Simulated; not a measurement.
# NbP: magnetic order and moments

The task, for NbP: relax the cell, then find which magnetic order is lowest.

Computed with an electronic-structure code (DFT PBE, scalar-relativistic, plane waves, PAW for the base; runs at other levels say so in their headings and inputs, unless a step's input says otherwise).

1 further run of the same task is left out (for a known fault of the program).

**1. The system as given**

The structure is cubic, space group F-43m (No. 216). Conventional cell: a = 5.385 Å, b = 5.385 Å, c = 5.385 Å, α = 90.00°, β = 90.00°, γ = 90.00°. Nb (site symmetry -43m) has 4 P at 2.33 Å as nearest neighbours. P (site symmetry -43m) has 4 Nb at 2.33 Å as nearest neighbours.

Structure file:

```cif
data_structure
_symmetry_space_group_name_H-M 'F-43m'
_symmetry_Int_Tables_number 216
_cell_length_a 5.3850
_cell_length_b 5.3850
_cell_length_c 5.3850
_cell_angle_alpha 90.000
_cell_angle_beta 90.000
_cell_angle_gamma 90.000
_cell_volume 156.16
loop_
_atom_site_label
_atom_site_type_symbol
_atom_site_symmetry_multiplicity
_atom_site_Wyckoff_symbol
_atom_site_fract_x
_atom_site_fract_y
_atom_site_fract_z
_atom_site_occupancy
Nb1 Nb 4 a 0.00000 0.00000 0.00000 1
P1 P 4 d 0.25000 0.25000 0.75000 1
```

This is a hypothetical structure, made by putting the elements on a prototype's sites.

**2. A first look at the start**

input.yaml

```yaml
crystal:
  lattice:
    - [0.0, 2.69251233, 2.69251233]
    - [2.69251233, 0.0, 2.69251233]
    - [2.69251233, 2.69251233, 0.0]
  atoms:
    - { symbol: Nb, position: [0.0, 0.0, 0.0], spin: 1.0 }
    - { symbol: P, position: [0.25, 0.25, 0.25] }
basis:
  ecutwfc: 420
kpoints:
  mp_grid: { grid: [6, 6, 6] }
hamiltonian:
  xc: pbe
scf:
  occupations: { method: gaussian, width: 0.1 }
  lower_state_search: "off"
output:
  forces: true
  stress: true
  eigenvalues: true
  populations: true
magnetization:
  spin_polarized: true
```

The run is started by

```bash
$ dft run input.yaml --threads 1 --pin off --max-ram 2560MiB --backend cpu --events-out ev --progress --plain --runs-dir out
```

Output, shortened:

```text
[...]
SCF converged after 16 iterations
Magnetization: 0.0000 μB (9.0000 up, 9.0000 down)
Absolute magnetization: 0.0000 μB (∫|ρ↑−ρ↓|, with the PAW one-centre terms)
Spin contamination: 0.0000 ħ² per cell (⟨S²⟩ above its minimum at these occupations)
Per-site moments (μB) at R_I (Å): [(1.5768989718926377e-6, 0.9618609320854173), (8.981608188813005e-8, 0.9618609320854173)]
Free energy (F): -5307.928649 eV
[...]
E sigma→0 (E₀):  -5307.925286 eV
Entropy (-TS):   -0.006727 eV (-3.363 meV/atom)
Fermi energy:    11.688499 eV
[...]
--- Forces (eV/Å), atoms counted from 1 ---
  atom   1  Nb     0.00000000    -0.00000000    -0.00000000
  atom   2  P      0.00000000     0.00000000    -0.00000000
[...]
--- Stress (GPa, compression-positive) ---
       14.831456      -0.000000      -0.000000
       -0.000000      14.831456       0.000000
       -0.000000       0.000000      14.831456
  P = ⅓ Tr σ = 14.8315 GPa (148.315 kbar)
--- Band table (eV; the first three rows and the last of 32) ---
  k-point 0 ↑: bands = ["-43.3582", "-19.4863", "-19.4863", "-19.4863", "-0.1029", "7.6309", "7.6309", "7.6309", "11.6794", "11.6794", "14.9948", "17.8327", "17.8327", "17.8327"]
[...]
--- Löwdin populations: 2 sites ---
  site symbol       q [e]    m [muB]
     0     Nb     12.8711     0.0000
     1      P      5.0080    -0.0000
  spilling = 0.006720 (of n_electrons = 18.000000)
```

It took 3.2 s on 1 thread of Intel Xeon Platinum 8488C (Sapphire Rapids), shared host; peak memory 0.35 GiB.

Per atom:

```
atom  Löwdin electrons
 Nb1             12.87
  P2              5.01
```

The probe gives pressure 14.8 GPa, largest force 0.00 eV/Å, gap on this mesh none (metal). Stress or forces are large, so a loose relaxation on a coarse mesh comes first.

**3. Coarse relaxation**

input.yaml

```yaml
crystal:
  lattice:
    - [0.0, 2.69251233, 2.69251233]
    - [2.69251233, 0.0, 2.69251233]
    - [2.69251233, 2.69251233, 0.0]
  atoms:
    - { symbol: Nb, position: [0.0, 0.0, 0.0] }
    - { symbol: P, position: [0.25, 0.25, 0.25] }
basis:
  ecutwfc: 420
kpoints:
  mp_grid: { grid: [6, 6, 6] }
hamiltonian:
  xc: pbe
scf:
  occupations: { method: gaussian, width: 0.1 }
output:
  forces: true
  stress: true
  eigenvalues: true
relax:
  adjacent_minimum: "off"
  f_tol: 0.05
  max_steps: 80
  cell: { stress_tol: 0.5 }
```

The run is started by

```bash
$ dft run input.yaml --threads 1 --pin off --max-ram 2560MiB --backend cpu --events-out ev --progress --plain --runs-dir out
```

Output:

```text
Warning: RAYON_NUM_THREADS=1 ignored (pool sized by the plan → 1); use --threads N
Engine: dft, x86_64-unknown-linux-gnu
Pseudopotentials: kind: paw
Pseudopotential: Nb, paw, valence charge 13, recommended cutoff 420 eV (normal), Nb.paw
Pseudopotential: P, paw, valence charge 5, recommended cutoff 420 eV (normal), P.paw
Functional definition: PBE
  parameter kappa = 0.804
  parameter beta = 0.06672455060314922
  exchange = pbe_x(kappa = kappa, mu = beta*pi^2/3)
  correlation = pbe_c(beta = beta)
Crystal: 2 atoms, lattice volume = 39.039 Å³
Basis set: ecut = 420 eV, 749 PW (Γ), exchange–correlation on 54×54×54 points (8 copies of the dense FFT grid, shifted against one another)
Bands: 13, of which v1, the nominal top of the filled ones, is band 9 counted from 1 (8 counted from 0)
Symmetry: 24 space group operations
Space group: F-43m (ITA 216), of the structure as read, at distance tolerance 3.4e-5 Å
k-points: 16 of 216 (time reversal used)
Non-local potential: Nb, projectors of the file, l = 0: 3, l = 1: 2, l = 2: 2, l = 3: 1
Non-local potential: P, projectors of the file, l = 0: 2, l = 1: 2, l = 2: 2
PAW form: soft (Blöchl's): semilocal exchange-correlation on the pseudo side does not see the compensation charge
PAW one-centre angular grid: Nb, 590 points (default); XC on 64 Gauss nodes
PAW one-centre angular grid: P, 110 points (default); XC on 64 Gauss nodes
Initial density: superposition of atomic densities (neutral atoms: chi_scale 0, normalization atom), corrected by the library's trained network
Initial wavefunctions: pseudopotential atomic-orbital guess
Functional: x = pbe(κ = 0.804, μ = 0.2195149727645171), c = pbe(β = 0.06672455060314922)
SCF iter   1: F=—  HF=-5307.932340 eV  |F-HF|=—  |Δ(HF+E_count)|=         —  Δρ=5.07e-3  dr2=1.53e-2  ethr=1.77e-3  ⟨swp⟩=5.9  Hψ=1336  notcnv=0
preconditioner: auto → Kerker (q_TF=auto, 2.398 Å⁻¹)  [metal: Δε(μ)=0.070 eV  Ē_g=7.129 eV  σ=0.100 eV  W_gap=0.35  n_scr=14 (ndim 8)  ℏωp=18.8 eV  f_vac=0.000  D(μ)=1.33/eV (n_scr^D=14)]
SCF iter   2: F=—  HF=-5307.928918 eV  |F-HF|=—  |Δ(HF+E_count)|=   3.42e-3  Δρ=2.07e-3  dr2=1.96e-3  ethr=8.53e-5  ⟨swp⟩=1.8  Hψ=358  notcnv=0
SCF iter   3: F=—  HF=-5307.928651 eV  |F-HF|=—  |Δ(HF+E_count)|=   2.67e-4  Δρ=6.87e-4  dr2=1.82e-4  ethr=1.09e-5  ⟨swp⟩=2.1  Hψ=278  notcnv=0
SCF iter   4: F=—  HF=-5307.928644 eV  |F-HF|=—  |Δ(HF+E_count)|=   7.68e-6  Δρ=1.45e-4  dr2=1.37e-5  ethr=1.01e-6  ⟨swp⟩=2.3  Hψ=282  notcnv=0
SCF iter   5: F=—  HF=-5307.928649 eV  |F-HF|=—  |Δ(HF+E_count)|=   5.09e-6  Δρ=3.69e-5  dr2=6.71e-7  ethr=7.61e-8  ⟨swp⟩=2.1  Hψ=242  notcnv=0
SCF iter   6: F=-5307.928649 eV  HF=-5307.928649 eV  |F-HF|=1.53e-8  |Δ(HF+E_count)|=   4.22e-7  Δρ=7.31e-6  dr2=1.43e-8  ethr=5.56e-10  ⟨swp⟩=7.3  Hψ=1066  notcnv=0
SCF 1 converged in 6 iterations: F = -5307.928649 eV  dr2 = 1.43e-8
relax step   1: F+E_penalty+E_count = -5307.92864909 eV  Δ(F+E_penalty+E_count) = +0.000e0 eV  max|allowed force component| = 1.850e-16 eV/Å  Δτ_max = 0.0000 Å  P = +14.831 GPa  Ω = 39.039 Å³  (6 SCF iters, dr2 threshold 1.00e-7 eV, accepted)
Crystal: 2 atoms, lattice volume = 43.552 Å³
Basis set: ecut = 420 eV, 869 PW (Γ), exchange–correlation on 54×54×54 points (8 copies of the dense FFT grid, shifted against one another)
Initial density: handed on by an earlier stage of this run
Initial wavefunctions: those handed on with the density
iter 1 solved again at ethr=1.48e-4 eV; its pass at ethr=3.10e-3 eV (dr2=2.66e-2 eV) is discarded
SCF iter   1: F=—  HF=-5308.124314 eV  |F-HF|=—  |Δ(HF+E_count)|=         —  Δρ=6.26e-3  dr2=2.67e-2  ethr=1.48e-4  ⟨swp⟩=1.4  Hψ=1469  notcnv=0
preconditioner: auto → Kerker (q_TF=auto, 2.355 Å⁻¹)  [metal: Δε(μ)=0.093 eV  Ē_g=6.492 eV  σ=0.100 eV  W_gap=0.42  n_scr=14 (ndim 8)  ℏωp=17.8 eV  f_vac=0.000  D(μ)=2.00/eV (n_scr^D=14)]
SCF iter   2: F=—  HF=-5308.118492 eV  |F-HF|=—  |Δ(HF+E_count)|=   5.82e-3  Δρ=3.14e-3  dr2=5.71e-3  ethr=1.48e-4  ⟨swp⟩=2.1  Hψ=267  notcnv=0
SCF iter   3: F=—  HF=-5308.117510 eV  |F-HF|=—  |Δ(HF+E_count)|=   9.82e-4  Δρ=9.25e-4  dr2=5.75e-4  ethr=3.17e-5  ⟨swp⟩=2.2  Hψ=266  notcnv=0
SCF iter   4: F=—  HF=-5308.117546 eV  |F-HF|=—  |Δ(HF+E_count)|=   3.60e-5  Δρ=2.92e-4  dr2=4.62e-5  ethr=3.19e-6  ⟨swp⟩=2.2  Hψ=284  notcnv=0
SCF iter   5: F=—  HF=-5308.117578 eV  |F-HF|=—  |Δ(HF+E_count)|=   3.17e-5  Δρ=7.19e-5  dr2=3.62e-6  ethr=2.57e-7  ⟨swp⟩=2.1  Hψ=286  notcnv=0
SCF iter   6: F=-5308.117580 eV  HF=-5308.117580 eV  |F-HF|=5.18e-8  |Δ(HF+E_count)|=   2.85e-6  Δρ=1.66e-5  dr2=1.52e-7  ethr=1.11e-9  ⟨swp⟩=5.9  Hψ=1228  notcnv=0
SCF 2 converged in 6 iterations: F = -5308.117580 eV  dr2 = 1.52e-7
relax step   2: F+E_penalty+E_count = -5308.11758049 eV  Δ(F+E_penalty+E_count) = -1.889e-1 eV  max|allowed force component| = 1.041e-16 eV/Å  Δτ_max = 0.0000 Å  P = -0.075 GPa  Ω = 43.552 Å³  energy of the carried Pulay correction = -7.320e-4 eV  (6 SCF iters, dr2 threshold 2.00e-7 eV, accepted)
Initial wavefunctions: pseudopotential atomic-orbital guess (no wavefunctions were taken with the density)
iter 1 solved again at ethr=1.32e-8 eV; its pass at ethr=3.10e-3 eV (dr2=2.38e-6 eV) is discarded
SCF iter   1: F=—  HF=-5308.118602 eV  |F-HF|=—  |Δ(HF+E_count)|=         —  Δρ=1.49e-4  dr2=1.20e-6  ethr=1.32e-8  ⟨swp⟩=4.2  Hψ=2066  notcnv=0
preconditioner: auto → Kerker (q_TF=auto, 2.355 Å⁻¹)  [metal: Δε(μ)=0.093 eV  Ē_g=6.533 eV  σ=0.100 eV  W_gap=0.43  n_scr=14 (ndim 8)  ℏωp=17.8 eV  f_vac=0.000  D(μ)=2.07/eV (n_scr^D=14)]
SCF iter   2: F=—  HF=-5308.118612 eV  |F-HF|=—  |Δ(HF+E_count)|=   1.06e-5  Δρ=7.83e-5  dr2=3.61e-7  ethr=6.66e-9  ⟨swp⟩=2.1  Hψ=328  notcnv=0
SCF iter   3: F=—  HF=-5308.118617 eV  |F-HF|=—  |Δ(HF+E_count)|=   4.43e-6  Δρ=4.21e-6  dr2=1.21e-8  ethr=2.00e-9  ⟨swp⟩=2.6  Hψ=342  notcnv=0
SCF iter   4: F=—  HF=-5308.118617 eV  |F-HF|=—  |Δ(HF+E_count)|=   4.89e-9  Δρ=1.79e-6  dr2=2.24e-9  ethr=1.11e-11  ⟨swp⟩=6.8  Hψ=980  notcnv=0
SCF iter   5: F=-5308.118617 eV  HF=-5308.118617 eV  |F-HF|=2.27e-11  |Δ(HF+E_count)|=   1.10e-9  Δρ=5.75e-7  dr2=2.44e-10  ethr=1.11e-11  ⟨swp⟩=4.2  Hψ=640  notcnv=0
SCF 3 converged in 5 iterations: F = -5308.118617 eV  dr2 = 2.44e-10
relax step   3: F+E_penalty+E_count = -5308.11861675 eV  Δ(F+E_penalty+E_count) = -1.036e-3 eV  max|allowed force component| = 1.498e-16 eV/Å  Δτ_max = 0.0000 Å  P = -0.049 GPa  Ω = 43.552 Å³  stress off target by 4.85e-2 GPa  SCF on the basis re-selected at this cell (its energy is not comparable with the rows above)  (5 SCF iters)
basis re-selected at this cell: Δ(F+E_penalty+E_count) = -1.036e-3 eV, ΔP = +0.027 GPa vs the last step (what re-selecting the basis moved, of the pressure what is left beyond the Pulay correction that the steps carried, after the strain that the cell walked since its last selection, with what the two solves' SCF thresholds leave and, on support functions, any second-order correction that the steps lacked; it is no measure of the basis error at this ecutwfc). This SCF's stress stands 4.85e-2 GPa from its target on what of the cell is left free (relax.cell.stress_tol is 5.00e-1 GPa) and its largest allowed force component is 1.50e-16 eV/Å (relax.f_tol is 5.00e-2 eV/Å): within both
SCF converged after 5 iterations
Free energy (F): -5308.118617 eV
Harris-Foulkes:  -5308.118617 eV  (|F-HF|=2.27e-11)
Internal energy: -5308.108282 eV  (E = F + TS)
E sigma→0 (E₀):  -5308.113449 eV
Entropy (-TS):   -0.010335 eV (-5.167 meV/atom)
Fermi energy:    10.173120 eV
--- Per-component energies (eV) ---
  E_band       = -158.954565
  E_kinetic    = 464.152734
  E_local      = -1143.506314  (includes V_loc(G=0)·N_el)
  E_nonlocal   = 154.797545
  E_hartree    = 376.594811
  E_xc         = -236.106336
  E_vxc        = -272.410854  (∫ρ·V_xc dr)
  E_paw        = -3643.007811  (= ΣΔE_a)
  E_vpaw       = -115.177583  (= ΣTr[D̂ρ^β])
  E_aug_tail   = 0.000009  (compensation charges beyond the density's cutoff)
  E_ewald      = -1281.032920
  E_smearing   = -0.010335  (= −TS)
  E_closure    = 0.000000  (closes the sum)
  Σ components = -5308.118617   (vs F -5308.118617, Δ=0.00e0)
--- Forces (eV/Å), atoms counted from 1 ---
  atom   1  Nb    -0.00000000    -0.00000000    -0.00000000
  atom   2  P      0.00000000     0.00000000     0.00000000
  max |Σ_I F_I| component: 2.59e-16 eV/Å
--- Stress (GPa, compression-positive) ---
       -0.048523      -0.000000      -0.000000
       -0.000000      -0.048523       0.000000
       -0.000000       0.000000      -0.048523
  P = ⅓ Tr σ = -0.0485 GPa (-0.485 kbar)
--- Band table (eV; the first three rows and the last of 16) ---
  k-point 0: bands = ["-45.1143", "-21.1969", "-21.1969", "-21.1969", "-1.2336", "6.4275", "6.4275", "6.4275", "10.1826", "10.1826", "13.0237", "15.8033", "15.8033"]
  k-point 1: bands = ["-45.1130", "-21.2208", "-21.2004", "-21.2004", "-0.9856", "6.1412", "6.5707", "6.5707", "10.0897", "10.0897", "13.6586", "14.9507", "15.7114"]
  k-point 2: bands = ["-45.1105", "-21.2682", "-21.2074", "-21.2074", "-0.4662", "5.8638", "6.7982", "6.7982", "10.2641", "10.2641", "12.0852", "14.5436", "14.5436"]
  k-point 15: bands = ["-45.1075", "-21.2791", "-21.2431", "-21.2314", "0.1541", "5.7078", "7.1913", "7.9920", "8.8924", "10.2277", "11.2640", "12.1169", "13.3054"]
--- Relaxed structure (2 steps of the walk, 2 accepted, 1 SCFs on fresh bases) ---
  F+E_penalty+E_count = -5308.11861675 eV   max|allowed force component| = 1.498e-16 eV/Å   (the final SCF, on the basis selected at the relaxed cell)
  cell:  # Å, volume = 43.5522 Å³
    - [0.0, 2.7925009405883414, 2.7925009405883414]
    - [2.7925009405883414, 9.426438260856841e-34, 2.7925009405883414]
    - [2.7925009405883414, 2.7925009405883414, 1.706949631020023e-33]
  atoms:
    - { symbol: Nb, position: [-2.175676912936492e-34, 1.5796010463785492e-34, 2.712145192838641e-34] }
    - { symbol: P, position: [0.24999999999999997, 0.24999999999999997, 0.24999999999999997] }
```

It took 4.5 s on 1 thread of Intel Xeon Platinum 8488C (Sapphire Rapids), shared host; peak memory 0.37 GiB.

Step by step:

| step | E - E(step 1) (eV/cell) | largest force component (eV/Å) | pressure (GPa) | volume (Å³) |
| --- | --- | --- | --- | --- |
| 1 | 0.0000 | 0.0000 | 14.83 | 39.04 |
| 2 | -0.1889 | 0.0000 | -0.08 | 43.55 |
| 3 | -0.1900 | 0.0000 | -0.05 | 43.55 |

Step 1 is the start. Step 3 repeats the geometry before it on a plane-wave basis chosen anew for that cell, so its energy need not be comparable with the rows above.

Lengths and angles in the start's conventional setting:

|  | before | after | change |
| --- | --- | --- | --- |
| a (Å) | 5.385 | 5.585 | +3.7 % |
| b (Å) | 5.385 | 5.585 | +3.7 % |
| c (Å) | 5.385 | 5.585 | +3.7 % |
| volume (Å³/atom) | 19.52 | 21.78 | +11.6 % |
| shortest distance (Å) | 2.332 | 2.418 | +3.7 % |
| space group (0.01 Å) | F-43m | F-43m | same |

Forces and stress were held to the start's 24 operations: a distortion of lower symmetry was not tested.

**4. Full relaxation**

input.yaml

```yaml
crystal:
  lattice:
    - [0.0, 2.7925009406, 2.7925009406]
    - [2.7925009406, 0.0, 2.7925009406]
    - [2.7925009406, 2.7925009406, 0.0]
  atoms:
    - { symbol: Nb, position: [0.0, 0.0, 0.0] }
    - { symbol: P, position: [0.25, 0.25, 0.25] }
basis:
  ecutwfc: 420
kpoints:
  mp_grid: { grid: [14, 14, 14] }
hamiltonian:
  xc: pbe
scf:
  occupations: { method: gaussian, width: 0.1 }
output:
  forces: true
  stress: true
  eigenvalues: true
  write_density: true
  write_potential: true
  elf: true
  volumetric_format: npy
relax:
  adjacent_minimum: "off"
  f_tol: 0.01
  max_steps: 80
  cell: { stress_tol: 0.05 }
```

The run is started by

```bash
$ dft run input.yaml --threads 1 --pin off --max-ram 2560MiB --backend cpu --events-out ev --progress --plain --runs-dir out
```

Output, shortened:

```text
Warning: RAYON_NUM_THREADS=1 ignored (pool sized by the plan → 1); use --threads N
[...]
[... 4 set-up lines as earlier in the session ...]
[...]
Crystal: 2 atoms, lattice volume = 43.552 Å³
Basis set: ecut = 420 eV, 869 PW (Γ), exchange–correlation on 54×54×54 points (8 copies of the dense FFT grid, shifted against one another)
Bands: 13, of which v1, the nominal top of the filled ones, is band 9 counted from 1 (8 counted from 0)
[... 1 set-up line as earlier in the session ...]
Space group: F-43m (ITA 216), of the structure as read, at distance tolerance 3.5e-5 Å
k-points: 104 of 2744 (time reversal used)
[...]
--- Forces (eV/Å), atoms counted from 1 ---
  atom   1  Nb     0.00000000    -0.00000000     0.00000000
  atom   2  P      0.00000000     0.00000000    -0.00000000
[...]
--- Stress (GPa, compression-positive) ---
       -0.022579       0.000000      -0.000000
       -0.000000      -0.022579       0.000000
       -0.000000       0.000000      -0.022579
  P = ⅓ Tr σ = -0.0226 GPa (-0.226 kbar)
--- Band table (eV; the first three rows and the last of 104) ---
  k-point 0: bands = ["-45.1211", "-21.2029", "-21.2029", "-21.2029", "-1.2313", "6.4277", "6.4277", "6.4277", "10.1808", "10.1808", "13.0236", "15.8020", "15.8020"]
[...]
--- Relaxed structure (1 steps of the walk, 1 accepted, 1 SCFs on fresh bases) ---
  F+E_penalty+E_count = -5308.12852351 eV   max|allowed force component| = 1.804e-16 eV/Å   (the final SCF, on the basis selected at the relaxed cell)
  cell:  # Å, volume = 43.5522 Å³
    - [0.0, 2.7925009406, 2.7925009406]
    - [2.7925009406, 0.0, 2.7925009406]
    - [2.7925009406, 2.7925009406, 0.0]
  atoms:
    - { symbol: Nb, position: [0.0, 0.0, 0.0] }
    - { symbol: P, position: [0.25, 0.25, 0.25] }
```

Run time: 9.5 s. Hardware: 1 thread of Intel Xeon Platinum 8488C (Sapphire Rapids), shared host; peak memory 0.45 GiB.

The steps of the relaxation:

| step | energy from step 1 (eV/cell) | largest force component (eV/Å) | pressure (GPa) | volume (Å³) |
| --- | --- | --- | --- | --- |
| 1 | 0.0000 | 0.0000 | -0.02 | 43.55 |
| 2 | 0.0000 | 0.0000 | -0.02 | 43.55 |

Step 1 is the start. Step 2 repeats the geometry before it on a plane-wave basis chosen anew for that cell, so its energy need not be comparable with the rows above.

Lengths and angles in the start's conventional setting:

|  | before | after | change |
| --- | --- | --- | --- |
| a (Å) | 5.585 | 5.585 | 0.0 % |
| b (Å) | 5.585 | 5.585 | 0.0 % |
| c (Å) | 5.585 | 5.585 | 0.0 % |
| volume (Å³/atom) | 21.78 | 21.78 | 0.0 % |
| shortest distance (Å) | 2.418 | 2.418 | 0.0 % |
| space group (0.01 Å) | F-43m | F-43m | same |

The run keeps the 24 symmetry operations of the start, so it could not have lowered the symmetry.

The maps below are laid out on this run's own conventional cell (a, b, c = 5.585, 5.585, 5.585 Å).

Density in a lattice plane of the grid's cell (edges 5.59 and 5.59 Å, at 0.000 of the third edge), which holds Nb.

Ten even steps from '0' (0.03 e/Å³) to '9' (4.94 e/Å³):
```
997410000000000000001479
764200000000000000000246
221000000000000000000012
000000000000000000000000
000000000000000000000000
000000000000000000000000
000000000012221000000000
000000000246764200000000
000000001479997410000000
000000001499899410000000
000000001479997410000000
000000000246764200000000
000000000012221000000000
000000000000000000000000
000000000000000000000000
000000000000000000000000
221000000000000000000012
764200000000000000000246
997410000000000000001479
899410000000000000001499
```
Columns run along the first of these edges and rows up along the second, over one cell in 24 and 20 even steps from the bottom left corner. Atoms in the plane (fractional): Nb at (0.00, 0.00), Nb at (0.50, 0.50).

ELF in the same plane.

Ten even steps from ' ' (0.02) to '@' (0.75):
```
++##@@%%==..........          ..........==%%@@##
@@@@@@**::::::----::..      ..::----::::::**@@@@
##**==--::==++++++--::..  ..::--++++++==::--==**
::..::::==**####**==::......::==**####**==::::..
....::==**%%%%%%**==::......::==**%%%%%%**==::..
....::==**####**==::::..::..::::==**####**==::..
  ..::--++++++==::--==**##**==--::==++++++--::..
    ..::----::::::**@@@@@@@@@@**::::::----::..  
      ..........==%%@@##++##@@%%==..........    
        ........==@@@@==  ==@@@@==........      
      ..........==%%@@##++##@@%%==..........    
    ..::----::::::**@@@@@@@@@@**::::::----::..  
  ..::--++++++==::--==**##**==--::==++++++--::..
....::==**####**==::::..::..::::==**####**==::..
....::==**%%%%%%**==::......::==**%%%%%%**==::..
::..::::==**####**==::......::==**####**==::::..
##**==--::==++++++--::..  ..::--++++++==::--==**
@@@@@@**::::::----::..      ..::----::::::**@@@@
++##@@%%==..........          ..........==%%@@##
  ==@@@@==........              ........==@@@@==
```
Columns run along the first of these edges and rows up along the second, over one cell in 24 and 20 even steps from the bottom left corner. Atoms in the plane (fractional): Nb at (0.00, 0.00), Nb at (0.50, 0.50).

Both are smooth fields of the valence electrons: close to the nuclei they are not physical.

Outside the cores ELF peaks at 0.84 on the P–Nb line, 0.8 Å from P.

[end of part 1 of 2]
